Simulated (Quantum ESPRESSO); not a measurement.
An input for Quantum ESPRESSO 7.5 (TaOsN3):

Contents of pw.in:

```
&CONTROL
  calculation = 'scf'
  prefix = 'pwscf'
  outdir = './tmp'
  pseudo_dir = './pseudo'
  tprnfor = .true.
  tstress = .true.
  disk_io = 'nowf'
/
&SYSTEM
  ibrav = 0
  nat = 6
  ntyp = 3
  ecutwfc = 91
  nbnd = 39
  input_dft = 'pz'
  occupations = 'smearing'
  smearing = 'mv'
  degauss = 0.00367493
  vdw_corr = 'grimme-d2'
/
&ELECTRONS
  conv_thr = 1d-09
  electron_maxstep = 60
  mixing_beta = 0.5
/
ATOMIC_SPECIES
Ta   180.9479 Ta.upf
Os   190.2300 Os.upf
N     14.0070 N.upf
CELL_PARAMETERS angstrom
   2.9160775300   -2.8737316700    0.0000000000
   2.9160775300    2.8737316700    0.0000000000
  -0.0775363200    0.0000000000    4.0886435800
ATOMIC_POSITIONS crystal
Ta     0.9890890100    0.9890890100    0.9909830100
Os     0.4805010000    0.4805010000    0.5325409800
N      0.0200190000    0.4969520000    0.5231099700
N      0.5031340100    0.5031340100    0.9943869700
N      0.4969520000    0.0200190000    0.5231099700
K_POINTS automatic
3 3 3 0 0 0
```

Potentials or basis: unnamed-code NC SR PBE.

Run with:

```bash
$ OMP_NUM_THREADS=1 pw.x -in pw.in > pw.out
```

How does this run end?

The run stopped without a result. It printed:

pw.out:

```text
This program is part of the open-source Quantum ESPRESSO suite
     for quantum simulation of materials; please cite
         "P. Giannozzi et al., J. Phys.:Condens. Matter 21 395502 (2009);
         "P. Giannozzi et al., J. Phys.:Condens. Matter 29 465901 (2017);
         "P. Giannozzi et al., J. Chem. Phys. 152 154105 (2020);
     in publications or presentations arising from this work. More details at

 %%%%%%%%%%%%%%%%%%%%%%%%%%%%%%%%%%%%%%%%%%%%%%%%%%%%%%%%%%%%%%%%%%%%%%%%%%%%%%
     Error in routine read_cards (6):
     wrong number of columns in ATOMIC_POSITIONS
 %%%%%%%%%%%%%%%%%%%%%%%%%%%%%%%%%%%%%%%%%%%%%%%%%%%%%%%%%%%%%%%%%%%%%%%%%%%%%%

     stopping ...
```

Time and hardware: the LDA+D2 single point behind this (5 atoms in its input) lasted 0.01 s of wall time on one thread of Intel Xeon 6975P-C (Granite Rapids). The host was shared with other jobs, which can slow a run.
